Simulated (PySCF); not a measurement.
# tetramethylarsonium (C4H12As+): a tour of settings, part 2 of 2

PySCF 2.14.0. Atoms count from 0. Earlier steps stand in the parts before.

### 4 Indirect couplings: PBE0/6-311G**

The job: settings as JSON, then the geometry in Å.

```
{"job": {"kind": "j", "xc": "PBE0", "basis": "6-311G**", "scf": {"damp": 0.2, "aux": "def2-universal-jkfit"}}, "charge": 1, "multiplicity": 1}
C     -0.481125    -1.123674    -1.501698
As    -0.001287    -0.000772    -0.001115
C     -0.041150     1.854869    -0.546486
C     -1.258911    -0.273982     1.442701
C      1.779125    -0.455531     0.602711
H     -1.486056    -0.870529    -1.846696
H     -0.459200    -2.173514    -1.201242
H      0.226425    -0.970681    -2.319632
H      0.235331     2.493648     0.295243
H     -1.045604     2.121156    -0.883027
H      0.664608     2.015476    -1.364451
H     -2.266988    -0.018234     1.109809
H     -1.240306    -1.319577     1.757373
H     -0.991246     0.360254     2.290535
H      1.809126    -1.501898     0.914090
H      2.495640    -0.302254    -0.207190
H      2.054618     0.177272     1.449164
```

Method: PBE0/6-311G** indirect spin-spin coupling, non-relativistic, gas phase.

Output:

```text
damping 0.20 in the first 6 cycles
final grid: 122376 points
cycle   1  E = -2394.7472370262  dE = -1.946e+00  |g| = 1.675e+00  |ddm| = 2.856e+00
cycle   2  E = -2394.7820816429  dE = -3.484e-02  |g| = 7.180e-01  |ddm| = 7.518e-01
cycle   3  E = -2394.8005273163  dE = -1.845e-02  |g| = 5.912e-01  |ddm| = 6.173e-01
cycle   4  E = -2394.8121240957  dE = -1.160e-02  |g| = 4.683e-01  |ddm| = 4.936e-01
cycle   5  E = -2394.8194500755  dE = -7.326e-03  |g| = 3.801e-01  |ddm| = 4.012e-01
cycle   6  E = -2394.8121275562  dE =  7.323e-03  |g| = 4.733e-01  |ddm| = 4.041e-01
cycle   7  E = -2394.8005256825  dE =  1.160e-02  |g| = 6.019e-01  |ddm| = 5.037e-01
cycle   8  E = -2394.8324832414  dE = -3.196e-02  |g| = 4.019e-03  |ddm| = 2.734e-01
cycle   9  E = -2394.8324855169  dE = -2.275e-06  |g| = 2.807e-03  |ddm| = 5.763e-03
cycle  10  E = -2394.8324875302  dE = -2.013e-06  |g| = 1.476e-04  |ddm| = 2.148e-03
cycle  11  E = -2394.8324875349  dE = -4.707e-09  |g| = 7.330e-05  |ddm| = 2.443e-04
cycle  12  E = -2394.8324875363  dE = -1.418e-09  |g| = 4.966e-06  |ddm| = 6.403e-05
cycle  13  E = -2394.8324875363  dE = -5.457e-12  |g| = 2.488e-06  |ddm| = 5.255e-06
converged SCF energy = -2394.8324875363

Indirect spin-spin couplings (Hz)
  i      j    bonds     total        FC       PSO       DSO        SD
  0 C    2 C    2      0.797     0.989    -0.107    -0.085         -
  0 C    3 C    2      0.777     0.969    -0.106    -0.085         -
  0 C    4 C    2      0.786     0.978    -0.107    -0.085         -
  0 C    5 H    1    130.702   128.770     0.920     1.012         -
  0 C    6 H    1    130.827   128.896     0.919     1.011         -
  0 C    7 H    1    130.725   128.793     0.920     1.012         -
  0 C    8 H    3      4.783     5.194     0.272    -0.683         -
  0 C    9 H    3      0.012     0.078     0.015    -0.082         -
  0 C   10 H    3      0.039     0.103     0.013    -0.077         -
  0 C   11 H    3      0.017     0.084     0.015    -0.082         -
  0 C   12 H    3      0.016     0.083     0.015    -0.082         -
  0 C   13 H    3      4.778     5.190     0.272    -0.684         -
  0 C   14 H    3      0.021     0.088     0.015    -0.081         -
  0 C   15 H    3      0.022     0.088     0.014    -0.080         -
  0 C   16 H    3      4.776     5.187     0.272    -0.683         -
  2 C    3 C    2      0.792     0.984    -0.108    -0.085         -
  2 C    4 C    2      0.792     0.984    -0.107    -0.085         -
  2 C    5 H    3      0.023     0.089     0.014    -0.080         -
  2 C    6 H    3      4.793     5.203     0.272    -0.682         -
  2 C    7 H    3      0.030     0.095     0.014    -0.079         -
  2 C    8 H    1    130.688   128.755     0.921     1.012         -
  2 C    9 H    1    130.765   128.833     0.920     1.012         -
  2 C   10 H    1    130.697   128.764     0.921     1.012         -
  2 C   11 H    3      0.026     0.092     0.014    -0.080         -
  2 C   12 H    3      4.794     5.204     0.273    -0.683         -
  2 C   13 H    3      0.030     0.094     0.013    -0.078         -
  2 C   14 H    3      4.797     5.207     0.273    -0.682         -
  2 C   15 H    3      0.027     0.093     0.014    -0.080         -
  2 C   16 H    3      0.034     0.099     0.014    -0.079         -
  3 C    4 C    2      0.795     0.988    -0.108    -0.084         -
  3 C    5 H    3      0.020     0.087     0.015    -0.082         -
  3 C    6 H    3      0.015     0.083     0.015    -0.082         -
  3 C    7 H    3      4.776     5.187     0.272    -0.684         -
  3 C    8 H    3      0.015     0.081     0.015    -0.081         -
  3 C    9 H    3      0.035     0.100     0.013    -0.078         -
  3 C   10 H    3      4.786     5.196     0.272    -0.683         -
  3 C   11 H    1    130.697   128.764     0.921     1.012         -
  3 C   12 H    1    130.769   128.836     0.920     1.013         -
  3 C   13 H    1    130.678   128.743     0.922     1.013         -
  3 C   14 H    3      0.027     0.092     0.014    -0.080         -
  3 C   15 H    3      4.790     5.200     0.273    -0.683         -
  3 C   16 H    3      0.028     0.093     0.014    -0.078         -
  4 C    5 H    3      4.781     5.192     0.272    -0.683         -
  4 C    6 H    3      0.020     0.086     0.014    -0.080         -
  4 C    7 H    3      0.023     0.089     0.015    -0.081         -
  4 C    8 H    3      0.042     0.105     0.013    -0.077         -
  4 C    9 H    3      4.791     5.200     0.272    -0.682         -
  4 C   10 H    3      0.017     0.083     0.015    -0.082         -
  4 C   11 H    3      4.795     5.205     0.273    -0.683         -
  4 C   12 H    3      0.029     0.094     0.014    -0.079         -
  4 C   13 H    3      0.027     0.092     0.014    -0.079         -
  4 C   14 H    1    130.730   128.796     0.921     1.012         -
  4 C   15 H    1    130.778   128.846     0.920     1.012         -
  4 C   16 H    1    130.630   128.695     0.922     1.013         -
  5 H    6 H    2    -13.264   -13.833     2.377    -1.808         -
  5 H    7 H    2    -13.307   -13.879     2.372    -1.800         -
  5 H    8 H    4     -1.175    -0.436     1.014    -1.752         -
  5 H    9 H    4      0.179    -0.132    -0.637     0.947         -
  5 H   11 H    4      0.175    -0.136    -0.638     0.948         -
  5 H   13 H    4     -1.179    -0.440     1.012    -1.751         -
  5 H   14 H    4     -1.178    -0.440     1.013    -1.751         -
  5 H   15 H    4     -1.176    -0.439     1.012    -1.749         -
  5 H   16 H    4      0.847     2.078     1.310    -2.541         -
  6 H    7 H    2    -13.282   -13.852     2.375    -1.805         -
  6 H    8 H    4      0.862     2.091     1.311    -2.540         -
  6 H    9 H    4     -1.179    -0.441     1.013    -1.751         -
  6 H   10 H    4     -1.168    -0.434     1.011    -1.745         -
  6 H   12 H    4      0.175    -0.134    -0.635     0.943         -
  6 H   13 H    4     -1.181    -0.441     1.013    -1.754         -
  6 H   14 H    4      0.177    -0.134    -0.638     0.949         -
  6 H   16 H    4     -1.178    -0.440     1.013    -1.751         -
  7 H    8 H    4     -1.171    -0.436     1.010    -1.745         -
  7 H   10 H    4      0.186    -0.132    -0.648     0.965         -
  7 H   11 H    4     -1.180    -0.441     1.012    -1.750         -
  7 H   12 H    4     -1.179    -0.439     1.013    -1.753         -
  7 H   13 H    4      0.846     2.077     1.310    -2.541         -
  7 H   15 H    4      0.180    -0.132    -0.640     0.953         -
  7 H   16 H    4     -1.175    -0.437     1.012    -1.750         -
  8 H    9 H    2    -13.282   -13.853     2.374    -1.803         -
  8 H   10 H    2    -13.282   -13.853     2.373    -1.802         -
  8 H   12 H    4     -1.177    -0.440     1.012    -1.749         -
  8 H   13 H    4      0.182    -0.133    -0.644     0.959         -
  8 H   14 H    4     -1.168    -0.435     1.011    -1.745         -
  8 H   16 H    4      0.186    -0.133    -0.650     0.969         -
  9 H   10 H    2    -13.283   -13.854     2.374    -1.803         -
  9 H   11 H    4      0.181    -0.134    -0.643     0.958         -
  9 H   12 H    4     -1.172    -0.437     1.013    -1.748         -
  9 H   14 H    4      0.870     2.098     1.311    -2.540         -
  9 H   15 H    4     -1.174    -0.437     1.014    -1.752         -
  9 H   16 H    4     -1.170    -0.435     1.010    -1.744         -
 10 H   11 H    4     -1.172    -0.436     1.011    -1.747         -
 10 H   12 H    4      0.864     2.093     1.311    -2.541         -
 10 H   13 H    4     -1.172    -0.436     1.013    -1.750         -
 10 H   14 H    4     -1.178    -0.440     1.014    -1.751         -
 10 H   15 H    4      0.180    -0.132    -0.638     0.950         -
 11 H   12 H    2    -13.283   -13.854     2.377    -1.806         -
 11 H   13 H    2    -13.311   -13.883     2.372    -1.800         -
 11 H   14 H    4     -1.174    -0.438     1.013    -1.749         -
 11 H   15 H    4      0.868     2.097     1.312    -2.541         -
 11 H   16 H    4     -1.171    -0.436     1.012    -1.748         -
 12 H   13 H    2    -13.263   -13.833     2.377    -1.806         -
 12 H   14 H    4      0.180    -0.134    -0.642     0.956         -
 12 H   15 H    4     -1.173    -0.437     1.013    -1.749         -
 13 H   15 H    4     -1.173    -0.437     1.012    -1.748         -
 13 H   16 H    4      0.185    -0.132    -0.647     0.964         -
 14 H   15 H    2    -13.278   -13.848     2.376    -1.806         -
 14 H   16 H    2    -13.301   -13.873     2.373    -1.801         -
 15 H   16 H    2    -13.269   -13.840     2.375    -1.804         -
```

It took 32 s on 1 thread of Arm Neoverse V2, shared host; peak memory 0.83 GiB.

This basis has no tight s functions, so the Fermi-contact terms are rough.

This run: J(C0,H5) 130.7 Hz, J(H5,H6) -13.3 Hz, J(C0,H8) 1.6 Hz (means over like pairs).

### 5 NMR shieldings: B97-2/def2-SVP in chloroform

The job, as its differences from that of step 4:

```diff
@@ -1,2 +1,2 @@
-{"job": {"kind": "j", "xc": "PBE0", "basis": "6-311G**", "scf": {"damp": 0.2, "aux": "def2-universal-jkfit"}}, "charge": 1, "multiplicity": 1}
+{"job": {"kind": "nmr", "xc": "B97-2", "basis": "def2-SVP", "solvent": "chloroform", "pop": true, "grid": 4}, "charge": 1, "multiplicity": 1}
 C     -0.481125    -1.123674    -1.501698
```

Level: GIAO B97-2/def2-SVP NMR shielding, non-relativistic, IEF-PCM chloroform.

Output:

```text
coarse grid: 57720 points
cycle   1  E = -2395.4749158176  dE = -4.828e-01  |g| = 4.108e-01  |ddm| = 3.837e+00
cycle   2  E = -2395.4663294272  dE =  8.586e-03  |g| = 4.773e-01  |ddm| = 8.676e-01
cycle   3  E = -2395.5158813143  dE = -4.955e-02  |g| = 2.929e-02  |ddm| = 4.522e-01
cycle   4  E = -2395.5159460019  dE = -6.469e-05  |g| = 9.531e-03  |ddm| = 2.067e-02
cycle   5  E = -2395.5159635824  dE = -1.758e-05  |g| = 1.471e-03  |ddm| = 8.841e-03
cycle   6  E = -2395.5159641916  dE = -6.092e-07  |g| = 1.705e-04  |ddm| = 2.076e-03
final grid: 333120 points
cycle   7  E = -2395.5159380110  dE = -3.851e-08  |g| = 1.822e-04  |ddm| = 1.777e-03
cycle   8  E = -2395.5159380118  dE = -7.567e-10  |g| = 1.962e-04  |ddm| = 4.815e-04
cycle   9  E = -2395.5159380203  dE = -8.580e-09  |g| = 1.768e-05  |ddm| = 2.221e-04
cycle  10  E = -2395.5159380204  dE = -4.638e-11  |g| = 2.589e-06  |ddm| = 1.388e-05
converged SCF energy = -2395.5159380204

GIAO shielding tensors (ppm)
atom      isotropic    diamagn.    paramagn.     s11        s22        s33       span
  0 C      182.343     249.859     -67.516    172.459    172.541    202.030     29.571
  1 As    1284.613    2881.294   -1596.681   1283.815   1284.593   1285.432      1.617
  2 C      182.325     249.871     -67.547    172.454    172.522    201.997     29.542
  3 C      182.422     249.882     -67.459    172.554    172.649    202.065     29.511
  4 C      182.351     249.869     -67.518    172.494    172.562    201.997     29.504
  5 H       29.943      30.166      -0.222     24.730     26.958     38.142     13.412
  6 H       29.939      30.161      -0.222     24.725     26.950     38.142     13.417
  7 H       29.939      30.167      -0.228     24.729     26.956     38.132     13.403
  8 H       29.945      30.182      -0.237     24.733     26.962     38.141     13.408
  9 H       29.938      30.169      -0.230     24.731     26.949     38.134     13.403
 10 H       29.945      30.179      -0.234     24.735     26.959     38.142     13.407
 11 H       29.946      30.174      -0.227     24.731     26.956     38.152     13.421
 12 H       29.948      30.174      -0.226     24.733     26.957     38.154     13.421
 13 H       29.948      30.185      -0.236     24.735     26.967     38.143     13.408
 14 H       29.945      30.177      -0.232     24.737     26.956     38.143     13.406
 15 H       29.944      30.177      -0.233     24.731     26.957     38.144     13.412
 16 H       29.948      30.186      -0.238     24.734     26.966     38.144     13.409
```

It took 24 s on 1 thread of Arm Neoverse V2, shared host; peak memory 0.8 GiB.

No reference compound was run at this level, so shieldings alone are listed. Atoms listed in one row are averaged.

| atoms | environment | σ (ppm) |
| --- | --- | --- |
| C0, C2, C3, C4 | methyl carbon bonded to As | 182.4 |
| H5, H6, H7, H8, H9 and 7 more | hydrogen on a methyl carbon bonded to As | 29.94 |
| As1 | arsenic bonded to 4 C | 1285 |

Charges from the same density, by scheme (e):

| atoms | Mulliken | IAO | Hirshfeld | ESP fit |
| --- | --- | --- | --- | --- |
| C0, C2, C3, C4 | -0.20 | -0.60 | -0.12 | -0.62 |
| As1 | 0.43 | 1.21 | 0.59 | 0.97 |

Mayer bond orders: C0–As1 1.05, As1–C2 1.05, As1–C3 1.05, As1–C4 1.05.

### 6 NMR shieldings: SCAN/6-31G

The job: settings as JSON, then the geometry in Å.

```
{"job": {"kind": "nmr", "xc": "SCAN", "basis": "6-31G", "pop": true, "gauge": [0, 0, 50], "scf": {"max_cycle": 94}}, "charge": 1, "multiplicity": 1}
C     -0.529238    -1.236041    -1.651868
As    -0.001416    -0.000849    -0.001227
C     -0.045265     2.040356    -0.601135
C     -1.384802    -0.301380     1.586971
C      1.957038    -0.501084     0.662982
H     -1.634662    -0.957582    -2.031366
H     -0.505120    -2.390865    -1.321366
H      0.249068    -1.067749    -2.551595
H      0.258864     2.743013     0.324767
H     -1.150164     2.333272    -0.971330
H      0.731069     2.217024    -1.500896
H     -2.493687    -0.020057     1.220790
H     -1.364337    -1.451535     1.933110
H     -1.090371     0.396279     2.519588
H      1.990039    -1.652088     1.005499
H      2.745204    -0.332479    -0.227909
H      2.260080     0.194999     1.594080
```

Method: common gauge origin SCAN/6-31G NMR shielding, non-relativistic, gas phase.

Output:

```text
final grid: 122376 points
cycle   1  E = -2394.8679386019  dE = -1.299e+00  |g| = 3.198e-01  |ddm| = 3.248e+00
cycle   2  E = -2394.8236131846  dE =  4.433e-02  |g| = 4.844e-01  |ddm| = 8.904e-01
cycle   3  E = -2394.8999081823  dE = -7.629e-02  |g| = 5.174e-02  |ddm| = 5.798e-01
cycle   4  E = -2394.9000906757  dE = -1.825e-04  |g| = 8.367e-03  |ddm| = 2.777e-02
cycle   5  E = -2394.9001057060  dE = -1.503e-05  |g| = 3.246e-03  |ddm| = 9.993e-03
cycle   6  E = -2394.9001100036  dE = -4.298e-06  |g| = 3.308e-04  |ddm| = 5.820e-03
cycle   7  E = -2394.9001100346  dE = -3.097e-08  |g| = 1.793e-04  |ddm| = 6.748e-04
cycle   8  E = -2394.9001100433  dE = -8.667e-09  |g| = 7.216e-05  |ddm| = 2.654e-04
cycle   9  E = -2394.9001100449  dE = -1.669e-09  |g| = 5.789e-07  |ddm| = 8.247e-05
cycle  10  E = -2394.9001100449  dE = -1.000e-11  |g| = 1.168e-07  |ddm| = 1.390e-06
converged SCF energy = -2394.9001100449

GIAO shielding tensors (ppm)
atom      isotropic    diamagn.    paramagn.     s11        s22        s33       span
  0 C    -2021.629   -2644.988     623.359  -3628.535  -3149.851    713.500   4342.035
  1 As    1352.963    3017.538   -1664.575   1347.964   1351.352   1359.574     11.610
  2 C     -604.792    -749.916     145.124  -2554.355  -1024.980   1764.958   4319.314
  3 C     2349.251    3201.864    -852.614   -317.784   3406.134   3959.402   4277.186
  4 C     1100.455    1532.803    -432.348  -1263.295   1533.001   3031.659   4294.954
  5 H    -1882.996   -2593.571     710.576  -3770.411  -2847.460    968.883   4739.294
  6 H     -557.953    -694.350     136.397  -2774.335   -830.884   1931.359   4705.694
  7 H    -2853.147   -3984.280    1131.133  -4500.253  -4317.896    258.707   4758.960
  8 H     1310.405    1913.235    -602.830  -1341.968   1970.841   3302.341   4644.309
  9 H    -1106.936   -1551.684     444.748  -3160.985  -1708.995   1549.171   4710.156
 10 H    -2094.949   -2967.739     872.790  -3908.684  -3199.048    822.883   4731.567
 11 H      479.761     576.540     -96.780  -1931.079    656.944   2713.417   4644.496
 12 H     1808.951    2481.800    -672.849   -923.216   2652.081   3697.986   4621.202
 13 H     2905.526    4053.743   -1148.216    -95.038   4300.937   4510.679   4605.717
 14 H     1134.655    1577.205    -442.550  -1447.287   1645.946   3205.306   4652.593
 15 H    -1165.762   -1720.165     554.403  -3192.651  -1811.196   1506.562   4699.213
 16 H     2234.636    3153.673    -919.038   -618.370   3313.981   4008.296   4626.666
```

Run time: 16 s. Hardware: 1 thread of Arm Neoverse V2, shared host.

The run ended normally, but its values are not to be used for the molecule: all coordinates were scaled by 1.1; a common gauge origin replaces GIAOs, so the shieldings depend on where the origin lies. Its HOMO lies at -12.92 eV, against -10.80 eV in step 5 (B97-2/def2-SVP), a different level, so the two don't compare directly.

### 7 Run by run: spin-spin couplings

Couplings (Hz), each a mean over the pairs like the one named, with basis size and wall time:

| run | C0–H5 | H5–H6 | C0–H8 | C0–C2 | functions | time |
| --- | --- | --- | --- | --- | --- | --- |
| PBE0/cc-pVDZ in tetrahydrofuran | 139.0 | -11.5 | 1.3 | 1.1 | 143 | 24 s |
| PBE/ANO-RCC-VDZP | 114.9 | -17.5 | 2.3 | 1.6 | 143 | 50 s |
| PBE0/6-311G** | 130.7 | -13.3 | 1.6 | 0.8 | 188 | 32 s |

### 8 Results

What follows sums up all 2 parts.

| quantity | value |
| --- | --- |
| largest coupling of the table (PBE0/cc-pVDZ) | 1J(C,H) C0–H5, 139.0 Hz (mean over like pairs) |
| shieldings of C, H, As (B97-2/def2-SVP, chloroform, a mean where the table joins atoms) | C0 182.4, H5 29.9, As1 1284.6 ppm |
| range of J(C0,H5), mean over like pairs | 114.9 to 139.0 Hz |
| property runs in this session | 5, of which 0 failed and 1 gave unsound results |

Single values in the summary come from the first sound run of each kind (PBE0/cc-pVDZ; B97-2/def2-SVP), which need not be the best level. Of the pairs tabulated at PBE0/cc-pVDZ, C0–H5 (mean over like pairs) couples most strongly (139.0 Hz; Fermi contact 137.2 Hz). At B97-2/def2-SVP: The widest tensor belongs to C0, C2, C3, C4: span 30 ppm, with a paramagnetic part of -68 ppm. The coupling C0–H5, as a mean over pairs of its kind, runs from 114.9 Hz (PBE/ANO-RCC-VDZP) to 139.0 Hz (PBE0/cc-pVDZ in tetrahydrofuran). Spin-orbit coupling is left out, which matters for shieldings and couplings at and beside the heavy atoms. Couplings from bases without tight functions are rough.
